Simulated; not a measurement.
**Sr3Pb: structure types compared**

2 trial structures of Sr3Pb are relaxed, then compared.

Method: DFT PBE, scalar-relativistic, plane waves, PAW.

### 1 The system as given

It takes space group Pm-3n (No. 223, cubic). The conventional cell has a = 6.860 Å, b = 6.860 Å, c = 6.860 Å, α = 90.00°, β = 90.00°, γ = 90.00°. Sr (site symmetry -4m2) is surrounded by 2 Sr at 3.43 Å and 4 Pb at 3.84 Å. Pb (site symmetry m-3) has 12 Sr at 3.84 Å as nearest neighbours.

Structure file:

```xyz
8
Lattice="6.8603 0.0000 0.0000 0.0000 6.8603 0.0000 0.0000 0.0000 6.8603" Properties=species:S:1:pos:R:3 pbc="T T T"
Sr    0.0000    3.4302    1.7151
Sr    0.0000    3.4302    5.1453
Sr    1.7151    0.0000    3.4302
Sr    5.1453    0.0000    3.4302
Sr    3.4302    5.1453    0.0000
Sr    3.4302    1.7151    0.0000
Pb    0.0000    0.0000    0.0000
Pb    3.4302    3.4302    3.4302
```

This is candidate A: A15 type (Pm-3n, No. 223).

### 2 Quick check of gap, pressure and forces (candidate A)

Input file input.yaml:

```yaml
crystal:
  lattice:
    - [6.8603357287, 0.0, 0.0]
    - [0.0, 6.8603357287, 0.0]
    - [0.0, 0.0, 6.8603357287]
  atoms:
    - { symbol: Sr, position: [0.0, 0.5, 0.25] }
    - { symbol: Sr, position: [0.0, 0.5, 0.75] }
    - { symbol: Sr, position: [0.25, 0.0, 0.5] }
    - { symbol: Sr, position: [0.75, 0.0, 0.5] }
    - { symbol: Sr, position: [0.5, 0.75, 0.0] }
    - { symbol: Sr, position: [0.5, 0.25, 0.0] }
    - { symbol: Pb, position: [0.0, 0.0, 0.0] }
    - { symbol: Pb, position: [0.5, 0.5, 0.5] }
basis:
  ecutwfc: 420
kpoints:
  mp_grid: { grid: [4, 4, 4] }
hamiltonian:
  xc: pbe
scf:
  occupations: { method: gaussian, width: 0.1 }
  lower_state_search: "off"
output:
  forces: true
  stress: true
  eigenvalues: true
```

Started as:

```sh
> dft run input.yaml --threads 1 --pin off --max-ram 2560MiB --backend cpu --events-out ev --progress --plain --runs-dir out
```

The program printed, shortened:

```text
[...]
SCF converged after 7 iterations
Free energy (F): -45079.428146 eV
[...]
E sigma→0 (E₀):  -45079.387724 eV
Entropy (-TS):   -0.080844 eV (-10.106 meV/atom)
Fermi energy:    7.511425 eV
[...]
--- Forces (eV/Å), atoms counted from 1 ---
  atom   1  Sr     0.00000000     0.00000000    -0.00000000
  atom   2  Sr     0.00000000     0.00000000    -0.00000000
  atom   3  Sr    -0.00000000     0.00000000     0.00000000
  atom   4  Sr     0.00000000    -0.00000000     0.00000000
  atom   5  Sr    -0.00000000     0.00000000     0.00000000
  atom   6  Sr     0.00000000     0.00000000     0.00000000
  atom   7  Pb     0.00000000    -0.00000000     0.00000000
  atom   8  Pb     0.00000000    -0.00000000    -0.00000000
[...]
--- Stress (GPa, compression-positive) ---
        0.583689      -0.000000       0.000000
       -0.000000       0.583689       0.000000
        0.000000       0.000000       0.583689
  P = ⅓ Tr σ = 0.5837 GPa (5.837 kbar)
--- Band table (eV; the first three rows and the last of 10) ---
[...]
```

Run time: 20 s. Hardware: 1 thread of AMD EPYC (Zen 3), shared host; peak memory 0.55 GiB.

Read-out: pressure 0.6 GPa, largest force 0.00 eV/Å, gap on this mesh none (metal). The gap decides the next run's mesh: 6×6×6 points.

### 3 Relaxing cell and atoms (candidate A)

input.yaml: that of step 2 with these lines changed.

```diff
@@ -17,3 +17,3 @@
 kpoints:
-  mp_grid: { grid: [4, 4, 4] }
+  mp_grid: { grid: [6, 6, 6] }
 hamiltonian:
@@ -22,3 +22,2 @@
   occupations: { method: gaussian, width: 0.1 }
-  lower_state_search: "off"
 output:
@@ -27 +26,6 @@
   eigenvalues: true
+relax:
+  adjacent_minimum: "off"
+  f_tol: 0.01
+  max_steps: 80
+  cell: { stress_tol: 0.05 }
```

Started as:

```sh
> dft run input.yaml --threads 1 --pin off --max-ram 2560MiB --backend cpu --events-out ev --progress --plain --runs-dir out
```

The program printed, shortened:

```text
Warning: RAYON_NUM_THREADS=1 ignored (pool sized by the plan → 1); use --threads N
[...]
Pseudopotentials: kind: paw
Pseudopotential: Sr, paw, valence charge 10, recommended cutoff 420 eV (normal), Sr.paw
Pseudopotential: Pb, paw, valence charge 14, recommended cutoff 420 eV (normal), Pb.paw
Functional definition: PBE
[...]
Crystal: 8 atoms, lattice volume = 322.876 Å³
Basis set: ecut = 420 eV, 6355 PW (Γ), exchange–correlation on 96×96×96 points (8 copies of the dense FFT grid, shifted against one another)
Bands: 53, of which v1, the nominal top of the filled ones, is band 44 counted from 1 (43 counted from 0)
Symmetry: 48 space group operations
Space group: Pm-3n (ITA 223), of the structure as read, at distance tolerance 6.9e-5 Å
k-points: 20 of 216
[...]
SCF iter   1: F=—  HF=-45079.486579 eV  |F-HF|=—  |Δ(HF+E_count)|=         —  Δρ=1.89e-3  dr2=4.51e-2  ethr=1.77e-3  ⟨swp⟩=13.7  Hψ=6520  notcnv=0
[...]
--- Band table (eV; the first three rows and the last of 20) ---
[...]
--- Relaxed structure (3 steps of the walk, 3 accepted, 1 SCFs on fresh bases) ---
  F+E_penalty+E_count = -45079.50338737 eV   max|allowed force component| = 6.650e-17 eV/Å   (the final SCF, on the basis selected at the relaxed cell)
  cell:  # Å, volume = 335.4673 Å³
    - [6.948377533131266, -5.055566104016494e-34, 5.7777898331617076e-34]
    - [-5.055566104016494e-34, 6.948377533131266, 0.0]
    - [3.209883240645393e-34, 0.0, 6.948377533131266]
  atoms:
    - { symbol: Sr, position: [-4.803184413322364e-35, 0.5, 0.25] }
    - { symbol: Sr, position: [-3.984376720335903e-35, 0.5, 0.7499999999999999] }
    - { symbol: Sr, position: [0.25, 8.487819031761438e-35, 0.5] }
    - { symbol: Sr, position: [0.7499999999999999, -5.314939221438903e-35, 0.5] }
    - { symbol: Sr, position: [0.5, 0.7499999999999999, 4.386469783856028e-36] }
    - { symbol: Sr, position: [0.5, 0.25, -2.6318818703136362e-36] }
    - { symbol: Pb, position: [2.3906260322015418e-35, -3.5603513078964855e-35, 7.89564561094087e-36] }
    - { symbol: Pb, position: [0.5, 0.5, 0.5] }
```

It took 2.6 min on 1 thread of AMD EPYC (Zen 3), shared host; peak memory 0.65 GiB.

Relaxation path:

| step | energy from step 1 (eV/cell) | largest force component (eV/Å) | pressure (GPa) | volume (Å³) |
| --- | --- | --- | --- | --- |
| 1 | 0.0000 | 0.0000 | 0.65 | 322.88 |
| 2 | -0.0188 | 0.0000 | 0.31 | 329.29 |
| 3 | -0.0248 | 0.0000 | 0.01 | 335.47 |
| 4 | -0.0253 | 0.0000 | 0.02 | 335.47 |

Step 1 is the start. Step 4 repeats the geometry before it on a plane-wave basis chosen anew for that cell, so its energy need not be comparable with the rows above.

|  | before | after | change |
| --- | --- | --- | --- |
| a (Å) | 6.860 | 6.948 | +1.3 % |
| b (Å) | 6.860 | 6.948 | +1.3 % |
| c (Å) | 6.860 | 6.948 | +1.3 % |
| volume (Å³/atom) | 40.36 | 41.93 | +3.9 % |
| shortest distance (Å) | 3.430 | 3.474 | +1.3 % |
| space group (0.01 Å) | Pm-3n | Pm-3n | same |

The run keeps the 48 symmetry operations of the start, so it could not have lowered the symmetry.

### 4 Candidate B: anti-BiF3 (D0_3) type (Fm-3m, No. 225)

It takes space group Fm-3m (No. 225, cubic). The conventional cell has a = 8.785 Å, b = 8.785 Å, c = 8.785 Å, α = 90.00°, β = 90.00°, γ = 90.00°. Around Sr (site symmetry m-3m) lie 8 Sr at 3.80 Å. Around Sr (site symmetry -43m) lie 4 Sr at 3.80 Å and 4 Pb at 3.80 Å. Around Pb (site symmetry m-3m) lie 8 Sr at 3.80 Å.

```
CELL_PARAMETERS angstrom
0.00000 4.39249 4.39249
4.39249 0.00000 4.39249
4.39249 4.39249 0.00000
ATOMIC_POSITIONS crystal
Sr 0.50000 0.50000 0.50000
Sr 0.25000 0.25000 0.25000
Sr 0.75000 0.75000 0.75000
Pb 0.00000 0.00000 0.00000
```

### 5 A first look at the start (candidate B)

Input file input.yaml:

```yaml
crystal:
  lattice:
    - [0.0, 4.3924873588, 4.3924873588]
    - [4.3924873588, 0.0, 4.3924873588]
    - [4.3924873588, 4.3924873588, 0.0]
  atoms:
    - { symbol: Sr, position: [0.5, 0.5, 0.5] }
    - { symbol: Sr, position: [0.25, 0.25, 0.25] }
    - { symbol: Sr, position: [0.75, 0.75, 0.75] }
    - { symbol: Pb, position: [0.0, 0.0, 0.0] }
basis:
  ecutwfc: 420
kpoints:
  mp_grid: { grid: [4, 4, 4] }
hamiltonian:
  xc: pbe
scf:
  occupations: { method: gaussian, width: 0.1 }
  lower_state_search: "off"
output:
  forces: true
  stress: true
  eigenvalues: true
```

Started as:

```sh
> dft run input.yaml --threads 1 --pin off --max-ram 2560MiB --backend cpu --events-out ev --progress --plain --runs-dir out
```

The program printed, shortened:

```text
Warning: RAYON_NUM_THREADS=1 ignored (pool sized by the plan → 1); use --threads N
[...]
[... 4 set-up lines as earlier in the session ...]
[...]
Crystal: 4 atoms, lattice volume = 169.497 Å³
Basis set: ecut = 420 eV, 3287 PW (Γ), exchange–correlation on 90×90×90 points (8 copies of the dense FFT grid, shifted against one another)
Bands: 27, of which v1, the nominal top of the filled ones, is band 22 counted from 1 (21 counted from 0)
[... 1 set-up line as earlier in the session ...]
Space group: Fm-3m (ITA 225), of the structure as read, at distance tolerance 5.5e-5 Å
k-points: 8 of 64
[...]
SCF iter   1: F=—  HF=-22539.888690 eV  |F-HF|=—  |Δ(HF+E_count)|=         —  Δρ=2.07e-3  dr2=2.56e-2  ethr=1.77e-3  ⟨swp⟩=10.9  Hψ=1252  notcnv=0
[...]
SCF iter   7: F=-22539.884357 eV  HF=-22539.884357 eV  |F-HF|=5.51e-9  |Δ(HF+E_count)|=   4.85e-8  Δρ=2.38e-6  dr2=1.54e-8  ethr=2.27e-10  ⟨swp⟩=9.0  Hψ=1116  notcnv=0
[...]
SCF converged after 7 iterations
Free energy (F): -22539.884357 eV
[...]
E sigma→0 (E₀):  -22539.872885 eV
Entropy (-TS):   -0.022943 eV (-5.736 meV/atom)
Fermi energy:    7.102484 eV
[...]
--- Forces (eV/Å), atoms counted from 1 ---
  atom   1  Sr    -0.00000000     0.00000000     0.00000000
  atom   2  Sr    -0.00000000    -0.00000000    -0.00000000
  atom   3  Sr     0.00000000    -0.00000000    -0.00000000
  atom   4  Pb    -0.00000000     0.00000000     0.00000000
[...]
--- Stress (GPa, compression-positive) ---
        0.079642       0.000000       0.000000
        0.000000       0.079642       0.000000
       -0.000000      -0.000000       0.079642
  P = ⅓ Tr σ = 0.0796 GPa (0.796 kbar)
--- Band table (eV; the first three rows and the last of 8) ---
[... band rows left out ...]
[...]
```

It took 3.9 s on 1 thread of AMD EPYC (Zen 3), shared host; peak memory 0.41 GiB.

The probe gives pressure 0.1 GPa, largest force 0.00 eV/Å, gap on this mesh none (metal). The gap decides the next run's mesh: 10×10×10 points.

### 6 Full relaxation (candidate B)

input.yaml: that of step 5 with these lines changed.

```diff
@@ -13,3 +13,3 @@
 kpoints:
-  mp_grid: { grid: [4, 4, 4] }
+  mp_grid: { grid: [10, 10, 10] }
 hamiltonian:
@@ -18,3 +18,2 @@
   occupations: { method: gaussian, width: 0.1 }
-  lower_state_search: "off"
 output:
@@ -23 +22,10 @@
   eigenvalues: true
+  write_density: true
+  write_potential: true
+  elf: true
+  volumetric_format: npy
+relax:
+  adjacent_minimum: "off"
+  f_tol: 0.01
+  max_steps: 80
+  cell: { stress_tol: 0.05 }
```

Started as:

```sh
> dft run input.yaml --threads 1 --pin off --max-ram 2560MiB --backend cpu --events-out ev --progress --plain --runs-dir out
```

The program printed, shortened:

```text
Warning: RAYON_NUM_THREADS=1 ignored (pool sized by the plan → 1); use --threads N
[...]
[... 4 set-up lines as earlier in the session ...]
[...]
Crystal: 4 atoms, lattice volume = 169.497 Å³
Basis set: ecut = 420 eV, 3287 PW (Γ), exchange–correlation on 90×90×90 points (8 copies of the dense FFT grid, shifted against one another)
Bands: 27, of which v1, the nominal top of the filled ones, is band 22 counted from 1 (21 counted from 0)
[... 2 set-up lines as earlier in the session ...]
k-points: 47 of 1000
[...]
SCF iter   1: F=—  HF=-22539.848111 eV  |F-HF|=—  |Δ(HF+E_count)|=         —  Δρ=1.93e-3  dr2=2.29e-2  ethr=1.77e-3  ⟨swp⟩=10.7  Hψ=7247  notcnv=0
[...]
  atom   4  Pb     0.00000000     0.00000000    -0.00000000
[...]
--- Stress (GPa, compression-positive) ---
        0.000542      -0.000000      -0.000000
       -0.000000       0.000542      -0.000000
       -0.000000      -0.000000       0.000542
  P = ⅓ Tr σ = 0.0005 GPa (0.005 kbar)
--- Band table (eV; the first three rows and the last of 47) ---
[... band rows left out ...]
[...]
--- Relaxed structure (3 steps of the walk, 3 accepted, 1 SCFs on fresh bases) ---
  F+E_penalty+E_count = -22539.84454700 eV   max|allowed force component| = 8.179e-17 eV/Å   (the final SCF, on the basis selected at the relaxed cell)
  cell:  # Å, volume = 167.7046 Å³
    - [9.299053960034453e-34, 4.376950438413333, 4.376950438413333]
    - [4.376950438413333, -9.235361809623257e-34, 4.376950438413333]
    - [4.376950438413333, 4.376950438413333, 6.815060093997851e-34]
  atoms:
    - { symbol: Sr, position: [0.5, 0.5, 0.5] }
    - { symbol: Sr, position: [0.25, 0.25, 0.25] }
    - { symbol: Sr, position: [0.75, 0.75, 0.75] }
    - { symbol: Pb, position: [4.542314141891517e-34, -5.335595587315964e-34, -4.538888673253485e-34] }
```

It took 80 s on 1 thread of AMD EPYC (Zen 3), shared host; peak memory 0.56 GiB.

Relaxation path:

| step | E - E(step 1) (eV/cell) | largest force component (eV/Å) | pressure (GPa) | volume (Å³) |
| --- | --- | --- | --- | --- |
| 1 | 0.0000 | 0.0000 | -0.16 | 169.50 |
| 2 | -0.0006 | 0.0000 | -0.09 | 168.70 |
| 3 | -0.0010 | 0.0000 | 0.00 | 167.70 |
| 4 | -0.0009 | 0.0000 | 0.00 | 167.70 |

Step 1 is the start. Step 4 repeats the geometry before it on a plane-wave basis chosen anew for that cell, so its energy need not be comparable with the rows above.

Lengths and angles in the start's conventional setting:

|  | before | after | change |
| --- | --- | --- | --- |
| a (Å) | 8.785 | 8.754 | -0.4 % |
| b (Å) | 8.785 | 8.754 | -0.4 % |
| c (Å) | 8.785 | 8.754 | -0.4 % |
| volume (Å³/atom) | 42.37 | 41.93 | -1.1 % |
| shortest distance (Å) | 3.804 | 3.791 | -0.4 % |
| space group (0.01 Å) | Fm-3m | Fm-3m | same |

Forces and stress were held to the start's 48 operations: a distortion of lower symmetry was not tested.

The maps below are laid out on this run's own conventional cell (a, b, c = 8.754, 8.754, 8.754 Å).

Density in a lattice plane of the grid's cell (edges 8.75 and 8.75 Å, at 0.000 of the third edge), which holds Sr and Pb.

Ten even steps from ' ' (0.04 e/Å³) to '@' (10.43 e/Å³):
```
++--..              ..::::::..              ..--
..                                              
                                                
                                                
                                                
                                                
                                                
                        ..                      
::::..              ..--++--..              ..::
..::..              ::**@@**::              ..::
::::..              ..--++--..              ..::
                        ..                      
                                                
                                                
                                                
                                                
                                                
..                                              
++--..              ..::::::..              ..--
@@**::              ..::..::..              ::**
```
Columns run along the first of these edges and rows up along the second, over one cell in 24 and 20 even steps from the bottom left corner. Atoms in the plane (fractional): Sr at (0.00, 0.50), Sr at (0.50, 0.00), Pb at (0.00, 0.00), Pb at (0.50, 0.50).

ELF in the same plane.

Ten even steps from ' ' (0.00) to '@' (0.85):
```
  ::======++++--..==@@@@##@@@@==..--++++======::
========++++++==....++%%@@%%++....==++++++======
======++========--......::......--========++====
++++++====------====--::::::--====------====++++
++++++==--::::::--==++++++++++==--::::::--==++++
::::--====------====++++++++++====------====--::
::......--========++==========++========--......
@@%%++....==++++++==============++++++==....++%%
##@@@@==..--++++======::  ::======++++--..==@@@@
  ++@@**..--++++====--      --====++++--..**@@++
##@@@@==..--++++======::  ::======++++--..==@@@@
@@%%++....==++++++==============++++++==....++%%
::......--========++==========++========--......
::::--====------====++++++++++====------====--::
++++++==--::::::--==++++++++++==--::::::--==++++
++++++====------====--::::::--====------====++++
======++========--......::......--========++====
========++++++==....++%%@@%%++....==++++++======
  ::======++++--..==@@@@##@@@@==..--++++======::
    --====++++--..**@@++  ++@@**..--++++====--  
```
Columns run along the first of these edges and rows up along the second, over one cell in 24 and 20 even steps from the bottom left corner. Atoms in the plane (fractional): Sr at (0.00, 0.50), Sr at (0.50, 0.00), Pb at (0.00, 0.00), Pb at (0.50, 0.50).

Both are smooth fields of the valence electrons: close to the nuclei they are not physical.

Maxima of ELF outside the ion cores: 0.47 between the atoms, 2.0 Å from Pb.

### 7 Changed: mixing.algorithm anderson, mixing.beta 0.3, n_extra_bands 2, accuracy low, ecutwfc left out

Input file input.yaml:

```yaml
crystal:
  lattice:
    - [0.0, 4.3769504384, 4.3769504384]
    - [4.3769504384, 0.0, 4.3769504384]
    - [4.3769504384, 4.3769504384, 0.0]
  atoms:
    - { symbol: Sr, position: [0.5, 0.5, 0.5] }
    - { symbol: Sr, position: [0.25, 0.25, 0.25] }
    - { symbol: Sr, position: [0.75, 0.75, 0.75] }
    - { symbol: Pb, position: [0.0, 0.0, 0.0] }
kpoints:
  mp_grid: { grid: [10, 10, 10] }
hamiltonian:
  xc: pbe
scf:
  occupations: { method: gaussian, width: 0.1 }
  mixing: { algorithm: anderson, beta: 0.3 }
  n_extra_bands: 2
output:
  forces: true
  eigenvalues: true
  stress: true
accuracy: low
```

Started as:

```sh
> dft run input.yaml --threads 1 --pin off --max-ram 2560MiB --backend cpu --events-out ev --progress --plain --runs-dir out
```

The program printed, shortened:

```text
Warning: RAYON_NUM_THREADS=1 ignored (pool sized by the plan → 1); use --threads N
scf.n_extra_bands = 2 over 22 filled bands (N_el = 44.0): the run solves 24 bands
[...]
[... 4 set-up lines as earlier in the session ...]
[...]
Crystal: 4 atoms, lattice volume = 167.705 Å³
Basis set: ecut = 420 eV, 3287 PW (Γ), exchange–correlation on 90×90×90 points (8 copies of the dense FFT grid, shifted against one another)
Bands: 24, of which v1, the nominal top of the filled ones, is band 22 counted from 1 (21 counted from 0)
[... 2 set-up lines as earlier in the session ...]
k-points: 47 of 1000
[...]
SCF converged after 9 iterations
Stability not checked: this state was not tested for a lower state beside it, because the mixer in use, unlike msr1, does not test its closes by its own steps (another_mixer; see scf.mixing.algorithm and scf.lower_state_search)
Free energy (F): -22539.844547 eV
[...]
E sigma→0 (E₀):  -22539.836191 eV
Entropy (-TS):   -0.016712 eV (-4.178 meV/atom)
Fermi energy:    7.259799 eV
[...]
--- Forces (eV/Å), atoms counted from 1 ---
  atom   1  Sr     0.00000000    -0.00000000    -0.00000000
  atom   2  Sr    -0.00000000    -0.00000000     0.00000000
  atom   3  Sr    -0.00000000     0.00000000     0.00000000
  atom   4  Pb    -0.00000000     0.00000000    -0.00000000
[...]
--- Stress (GPa, compression-positive) ---
        0.000707      -0.000000      -0.000000
       -0.000000       0.000707      -0.000000
       -0.000000       0.000000       0.000707
  P = ⅓ Tr σ = 0.0007 GPa (0.007 kbar)
--- Band table (eV; the first three rows and the last of 47) ---
[... band rows left out ...]
[...]
```

It took 17 s on 1 thread of AMD EPYC (Zen 3), shared host; peak memory 0.49 GiB.

| run | ending | energy change | pressure (GPa) | gap (eV) | force (eV/Å) | cycles | time |
| --- | --- | --- | --- | --- | --- | --- | --- |
| step 6 | converged | 0 | 0.0 | 0.00 | 0.00 | - | 80 s |
| variant | converged | 0.0 meV/atom | 0.0 | 0.00 | 0.00 | 9 | 17 s |

The changed input (mixing, band count and accuracy level) leaves the energy the same to the digits printed.

### 8 Results

Formation energies count from the elements, computed with the same settings in runs not shown here.

```
candidate                                   start  space group at the end  atoms  volume (Å³/atom)  energy above the lowest (meV/atom)  gap on the mesh (eV)  formation energy (eV/atom)
        B  anti-BiF3 (D0_3) type (Fm-3m, No. 225)                   Fm-3m      4             41.93                                 0.0                  0.00                      -0.190
        A               A15 type (Pm-3n, No. 223)                   Pm-3n      8             41.93                                24.3                  0.00                      -0.166
```

In words: The lowest is B, in Fm-3m; A follows 24 meV/atom higher. The ranking holds among these candidates alone. With -0.19 eV/atom the lowest lies under the elements, which doesn't yet make it stable against other compounds of them. Spin-orbit coupling is left out for Pb.
